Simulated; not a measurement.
# La2MgGeO6: a short molecular-dynamics run

Aim: set La2MgGeO6 (a slab, 10 atoms, not relaxed) in motion for 60 steps of 0.5 fs at constant energy, with velocities drawn for 300 K, and see how temperature, energy and positions respond.

Program: an electronic-structure code. Level of theory: DFT PBE, plane waves, PAW, scalar-relativistic, no spin polarisation. These are calculated values, not measurements.

## Step 1: The starting structure

The cell holds 10 atoms (GeLa2MgO6): a = 5.398 Å, b = 5.379 Å, c = 13.961 Å, α = 90.00°, β = 90.00°, γ = 60.32°.

Coordinates:

```xyz
10
Lattice="5.3984 0.0000 0.0000 2.6631 -4.6730 0.0000 0.0000 0.0000 13.9605" Properties=species:S:1:pos:R:3 pbc="T T T"
La    6.9705   -4.0605    1.5256
Ge    4.2583   -2.4812    0.4500
Mg    1.6648   -0.9150    2.6320
O     4.3061   -3.8109    1.7421
O     5.4301   -0.3350    3.6409
O     5.7019   -1.6236    1.2330
O     3.1620   -1.5221    1.4216
O     2.7856   -0.1546    4.0494
O     1.6270   -2.6672    3.5485
La    4.3230   -2.4267    3.7027
```

## Step 2: Dynamics

input.yaml

```yaml
crystal:
  lattice:
    - [5.398437, 0.0, 0.0]
    - [2.66305, -4.673047, 0.0]
    - [0.0, 0.0, 13.960522]
  atoms:
    - { symbol: La, position: [0.86257, 0.868929, 0.109281] }
    - { symbol: Ge, position: [0.526877, 0.530968, 0.032235] }
    - { symbol: Mg, position: [0.211804, 0.195799, 0.188529] }
    - { symbol: O, position: [0.395374, 0.815503, 0.124788] }
    - { symbol: O, position: [0.970498, 0.071695, 0.2608] }
    - { symbol: O, position: [0.884828, 0.34743, 0.088317] }
    - { symbol: O, position: [0.425045, 0.325713, 0.101832] }
    - { symbol: O, position: [0.499684, 0.033081, 0.290058] }
    - { symbol: O, position: [0.019834, 0.570763, 0.254178] }
    - { symbol: La, position: [0.544621, 0.519304, 0.265229] }
kpoints:
  mp_grid: { grid: [3, 3, 1] }
magnetization:
  spin_polarized: false
scf:
  occupations: { method: fermi_dirac, width: 0.05 }
hamiltonian:
  pseudopotentials: { kind: paw }
  xc: pbe
basis:
  ecutwfc: 420
md:
  timestep: 0.5
  n_steps: 60
  ensemble: nve
  temperature: 300.0
  initial_velocities: maxwell_boltzmann
  seed: 7504
```

On the command line:

```console
> dft run input.yaml --threads 2 --pin off --max-ram 2560MiB --backend cpu --events-out ev --progress --plain --runs-dir out
```

What it wrote, shortened:

```text
Warning: md: disabling space-group detection — thermal motion breaks the input geometry's symmetry, so no spatial operation reduces the k-mesh or symmetrises the density; time reversal is kept, so that k and −k are solved as one point where they differ and the mesh holds both, and exact [...]
Warning: RAYON_NUM_THREADS=2 ignored (pool sized by the plan → 2); use --threads N
[...]
Pseudopotentials: kind: paw
Pseudopotential: La, paw, valence charge 11, recommended cutoff 420 eV (normal), La.paw
Pseudopotential: Ge, paw, valence charge 14, recommended cutoff 420 eV (normal), Ge.paw
Pseudopotential: Mg, paw, valence charge 10, recommended cutoff 420 eV (normal), Mg.paw
Pseudopotential: O, paw, valence charge 6, recommended cutoff 420 eV (normal), O.paw
Functional definition: PBE
[...]
Crystal: 10 atoms, lattice volume = 352.184 Å³
Basis set: ecut = 420 eV, 6815 PW (Γ), exchange–correlation on 80×72×192 points (8 copies of the dense FFT grid, shifted against one another)
Bands: 51, of which v1, the nominal top of the filled ones, is band 41 counted from 1 (40 counted from 0)
Symmetry: 1 space group operations
k-points: 5 of 9 (time reversal used)
[...]
SCF iter   1: F=—  HF=-22128.915618 eV  |F-HF|=—  |Δ(HF+E_count)|=         —  Δρ=8.51e-3  dr2=4.14e-1  ethr=1.77e-3  ⟨swp⟩=6.6  Hψ=1108  notcnv=0  defer=2
[...]
md step     0: t =     0.00 fs  T =   300.0 K  F+E_penalty+E_count = -22128.89373338 eV  E_kin = 0.349002 eV  conserved = -22128.54473138 eV  (15 SCF iters)
[...]
md step     1: t =     0.50 fs  T =   299.9 K  F+E_penalty+E_count = -22128.89365191 eV  E_kin = 0.348922 eV  conserved = -22128.54472965 eV  (11 SCF iters)
[...]
SCF iter   8: F=—  HF=-22128.894396 eV  |F-HF|=—  |Δ(HF+E_count)|=   1.03e-7  Δρ=5.92e-6  dr2=1.57e-7  ethr=8.75e-10  ⟨swp⟩=2.0  Hψ=430  notcnv=0
```

## Step 3: The output, continued

The log, continued, shortened:

```text
SCF iter   9: F=—  HF=-22128.894396 eV  |F-HF|=—  |Δ(HF+E_count)|=   4.00e-8  Δρ=2.64e-6  dr2=3.09e-8  ethr=1.92e-10  ⟨swp⟩=2.0  Hψ=430  notcnv=0
[...]
md step     2: t =     1.00 fs  T =   300.6 K  F+E_penalty+E_count = -22128.89439646 eV  E_kin = 0.349668 eV  conserved = -22128.54472879 eV  (11 SCF iters)
[...]
md step    16: t =     8.00 fs  T =   374.1 K  F+E_penalty+E_count = -22128.97995540 eV  E_kin = 0.435187 eV  conserved = -22128.54476870 eV  (3 SCF iters)
[...]
md step    30: t =    15.00 fs  T =   491.3 K  F+E_penalty+E_count = -22129.11628835 eV  E_kin = 0.571502 eV  conserved = -22128.54478606 eV  (12 SCF iters)
[...]
md step    44: t =    22.00 fs  T =   590.0 K  F+E_penalty+E_count = -22129.23115637 eV  E_kin = 0.686340 eV  conserved = -22128.54481616 eV  (3 SCF iters)
[...]
md step    60: t =    30.00 fs  T =   608.4 K  F+E_penalty+E_count = -22129.25253556 eV  E_kin = 0.707733 eV  conserved = -22128.54480227 eV  (13 SCF iters)
SCF converged after 13 iterations
Free energy (F): -22129.252536 eV
[...]
E sigma→0 (E₀):  -22129.207437 eV
Entropy (-TS):   -0.090198 eV (-9.020 meV/atom)
Fermi energy:    0.800982 eV
[...]
--- Forces (eV/Å), atoms counted from 1 ---
  atom   1  La    -0.05445846     0.17968028     0.65329357
  atom   2  Ge    -1.49157014    -0.23889328    -0.82931440
  atom   3  Mg     0.11014341     0.35072884    -0.44899595
  atom   4  O      0.12955445    -0.63397775     0.33795327
  atom   5  O      0.41865691    -0.49255816    -0.33641833
  atom   6  O      1.00424890     0.60713541     0.11657082
  atom   7  O      0.87576786    -0.19015206    -0.36374586
  atom   8  O     -0.81477948    -0.62277763     0.00502064
[...]
--- MD trajectory: 60 steps, t = 0.0 → 30.0 fs ---
  final state: T = 608.4 K   F+E_penalty+E_count = -22129.25253556 eV   E_kin = 0.707733 eV
  conserved energy: peak-to-peak 9.791e-5 eV (9.791e-6 eV/atom) over 30.0 fs
```

It took 3.2 min on 2 threads of Arm Neoverse V2, shared host; peak memory 0.64 GiB.

## Step 4: What the atoms did

The trajectory, every 5 steps (energies from step 0); msd is the mean square displacement from the start, the centre of mass held:

```
time (fs)  T (K)  potential energy change (meV/atom)  total energy change (meV/atom)  msd O (Å²)  msd Mg (Å²)  msd Ge (Å²)  msd La (Å²)
      0.0    300                                 0.0                            0.00       0.000        0.000        0.000        0.000
      2.5    307                                -0.8                            0.00       0.000        0.000        0.000        0.000
      5.0    330                                -3.5                            0.00       0.001        0.000        0.000        0.000
      7.5    366                                -7.7                            0.00       0.003        0.001        0.000        0.000
     10.0    407                               -12.5                            0.00       0.006        0.001        0.001        0.000
     12.5    450                               -17.4                           -0.01       0.009        0.001        0.001        0.001
     15.0    491                               -22.3                           -0.01       0.014        0.002        0.001        0.001
     17.5    531                               -26.9                           -0.01       0.020        0.002        0.002        0.001
     20.0    567                               -31.0                           -0.01       0.027        0.003        0.002        0.002
     22.5    595                               -34.3                           -0.01       0.034        0.005        0.003        0.002
     25.0    611                               -36.2                           -0.01       0.043        0.006        0.003        0.003
     27.5    615                               -36.7                           -0.01       0.052        0.009        0.004        0.004
     30.0    608                               -35.9                           -0.01       0.062        0.012        0.004        0.005
```

time (fs), T (K) and a bar:
```
      0.0        300 
      1.5        302 
      2.5        307 #
      4.0        319 ##
      5.0        330 ###
      6.5        351 #####
      8.0        374 #######
      9.0        391 #########
     10.5        416 ###########
     11.5        433 #############
     13.0        458 ###############
     14.5        483 #################
     15.5        499 ###################
     17.0        523 #####################
     18.5        546 #######################
     19.5        560 #########################
     21.0        579 ###########################
     22.0        590 ############################
     23.5        603 #############################
     25.0        611 ##############################
     26.0        614 ##############################
     27.5        615 ##############################
     28.5        613 ##############################
     30.0        608 #############################
```

## Step 5: Snapshots as a file

Positions (Å) and forces (eV/Å):

```xyz
10
Lattice="5.398 0.000 0.000 2.663 -4.673 0.000 0.000 0.000 13.961" Properties=species:S:1:pos:R:3:forces:R:3 pbc="T T T" time_fs=4.0 T=319 dE=-0.0224
La    6.969   -4.065    1.529    0.508    0.421    2.154
Ge    4.258   -2.470    0.454    1.489   -0.692   -1.140
Mg    1.666   -0.920    2.647   -0.688   -0.082   -0.741
O     4.297   -3.832    1.744    0.115    0.315   -0.665
O     5.436   -0.323    3.642   -0.856   -0.078   -0.167
O     5.718   -1.613    1.215   -0.301   -0.444   -0.703
O     3.141   -1.536    1.431   -1.020    1.105    0.815
O     2.788   -0.149    4.027    0.778    0.212   -0.122
O     1.587   -2.670    3.522   -0.220   -0.688   -0.292
La    4.330   -2.426    3.701    0.195   -0.070    0.861
10
Lattice="5.398 0.000 0.000 2.663 -4.673 0.000 0.000 0.000 13.961" Properties=species:S:1:pos:R:3:forces:R:3 pbc="T T T" time_fs=7.5 T=366 dE=-0.0769
La    6.967   -4.069    1.534    0.466    0.448    2.098
Ge    4.260   -2.462    0.455    1.197   -0.618   -0.786
Mg    1.663   -0.924    2.656   -0.761   -0.027   -0.776
O     4.290   -3.848    1.740    0.143    0.697   -0.804
O     5.435   -0.313    3.641   -0.848   -0.145   -0.138
O     5.730   -1.606    1.193   -0.556   -0.503   -0.686
O     3.115   -1.540    1.446   -0.391    0.742    0.478
O     2.796   -0.142    4.007    0.784    0.223    0.025
O     1.549   -2.677    3.497   -0.268   -0.693   -0.180
La    4.337   -2.425    3.701    0.233   -0.124    0.768
10
Lattice="5.398 0.000 0.000 2.663 -4.673 0.000 0.000 0.000 13.961" Properties=species:S:1:pos:R:3:forces:R:3 pbc="T T T" time_fs=11.0 T=424 dE=-0.1446
La    6.967   -4.073    1.540    0.403    0.451    1.996
Ge    4.264   -2.455    0.456    0.748   -0.474   -0.444
Mg    1.656   -0.928    2.661   -0.819    0.065   -0.711
O     4.285   -3.858    1.730    0.147    0.947   -0.845
O     5.427   -0.304    3.639   -0.771   -0.223   -0.137
O     5.738   -1.604    1.167   -0.691   -0.498   -0.625
O     3.085   -1.538    1.465    0.345    0.302    0.051
O     2.810   -0.134    3.987    0.702    0.187    0.117
O     1.510   -2.690    3.470   -0.313   -0.593   -0.072
La    4.344   -2.424    3.701    0.250   -0.166    0.670
10
Lattice="5.398 0.000 0.000 2.663 -4.673 0.000 0.000 0.000 13.961" Properties=species:S:1:pos:R:3:forces:R:3 pbc="T T T" time_fs=15.0 T=491 dE=-0.2226
La    6.966   -4.076    1.550    0.313    0.428    1.817
Ge    4.270   -2.447    0.455    0.175   -0.341   -0.204
Mg    1.644   -0.933    2.663   -0.838    0.203   -0.556
O     4.279   -3.862    1.712    0.135    1.010   -0.766
O     5.411   -0.296    3.636   -0.602   -0.323   -0.169
O     5.741   -1.605    1.131   -0.644   -0.394   -0.495
O     3.055   -1.534    1.486    1.070   -0.134   -0.384
O     2.832   -0.123    3.965    0.496    0.086    0.146
O     1.463   -2.709    3.439   -0.346   -0.340    0.043
La    4.352   -2.424    3.702    0.241   -0.194    0.569
10
Lattice="5.398 0.000 0.000 2.663 -4.673 0.000 0.000 0.000 13.961" Properties=species:S:1:pos:R:3:forces:R:3 pbc="T T T" time_fs=19.0 T=553 dE=-0.2945
La    6.966   -4.080    1.561    0.213    0.380    1.570
Ge    4.277   -2.440    0.454   -0.396   -0.287   -0.180
Mg    1.627   -0.937    2.661   -0.759    0.332   -0.404
O     4.275   -3.857    1.686    0.120    0.812   -0.564
O     5.390   -0.291    3.631   -0.361   -0.427   -0.224
O     5.738   -1.611    1.091   -0.354   -0.177   -0.311
O     3.036   -1.531    1.504    1.488   -0.402   -0.647
O     2.859   -0.111    3.944    0.193   -0.071    0.118
O     1.412   -2.732    3.408   -0.342    0.042    0.150
La    4.360   -2.423    3.703    0.199   -0.203    0.491
10
Lattice="5.398 0.000 0.000 2.663 -4.673 0.000 0.000 0.000 13.961" Properties=species:S:1:pos:R:3:forces:R:3 pbc="T T T" time_fs=22.5 T=595 dE=-0.3430
La    6.966   -4.082    1.573    0.123    0.321    1.304
Ge    4.282   -2.435    0.452   -0.872   -0.286   -0.317
Mg    1.607   -0.938    2.658   -0.576    0.399   -0.339
O     4.273   -3.845    1.659    0.111    0.449   -0.307
O     5.368   -0.290    3.624   -0.112   -0.502   -0.277
O     5.732   -1.617    1.053    0.070    0.088   -0.130
O     3.030   -1.531    1.515    1.545   -0.473   -0.698
O     2.884   -0.102    3.927   -0.122   -0.238    0.074
O     1.365   -2.751    3.382   -0.296    0.443    0.244
La    4.367   -2.423    3.705    0.128   -0.200    0.447
10
Lattice="5.398 0.000 0.000 2.663 -4.673 0.000 0.000 0.000 13.961" Properties=species:S:1:pos:R:3:forces:R:3 pbc="T T T" time_fs=26.0 T=614 dE=-0.3659
La    6.966   -4.084    1.585    0.037    0.254    1.006
Ge    4.285   -2.430    0.451   -1.270   -0.288   -0.548
Mg    1.585   -0.937    2.653   -0.291    0.405   -0.358
O     4.271   -3.831    1.629    0.113   -0.039   -0.006
O     5.346   -0.293    3.616    0.148   -0.537   -0.319
O     5.727   -1.622    1.014    0.560    0.371    0.028
O     3.035   -1.534    1.520    1.337   -0.401   -0.599
O     2.908   -0.094    3.910   -0.454   -0.419    0.033
O     1.316   -2.768    3.358   -0.195    0.851    0.336
La    4.375   -2.423    3.707    0.016   -0.197    0.428
10
Lattice="5.398 0.000 0.000 2.663 -4.673 0.000 0.000 0.000 13.961" Properties=species:S:1:pos:R:3:forces:R:3 pbc="T T T" time_fs=30.0 T=608 dE=-0.3588
La    6.966   -4.086    1.601   -0.054    0.180    0.653
Ge    4.287   -2.425    0.447   -1.492   -0.239   -0.829
Mg    1.558   -0.934    2.644    0.110    0.351   -0.449
O     4.270   -3.815    1.596    0.130   -0.634    0.338
O     5.322   -0.301    3.604    0.419   -0.493   -0.336
O     5.727   -1.625    0.969    1.004    0.607    0.117
O     3.053   -1.542    1.521    0.876   -0.190   -0.364
O     2.931   -0.088    3.891   -0.815   -0.623    0.005
O     1.258   -2.778    3.334    0.003    1.249    0.426
La    4.383   -2.423    3.710   -0.180   -0.208    0.440
```

## Step 6: What came out

| quantity | value |
| --- | --- |
| length | 60 steps of 0.5 fs |
| temperature, first and last step | 300 and 608 K |
| temperature, second half | mean 578 K, from 491 to 615 K |
| potential energy, second half | -32 meV/atom from the start |
| largest change of the total energy | 0.01 meV/atom |
| mean square displacement, second half | O 0.036, Mg 0.005, Ge 0.003, La 0.003 Å² |
| bonds among non-metal atoms formed or broken | 0 |

**Reading.** The total energy strays from its start by at most 0.01 meV/atom, under 0.1 % of the mean kinetic energy, so a step of 0.5 fs is short enough over this time. The farthest move is 0.44 Å, and the typical spacing of atoms 2.0 Å: no atom has changed site so far. 30 fs on 10 atoms is far too short and small for converged averages.
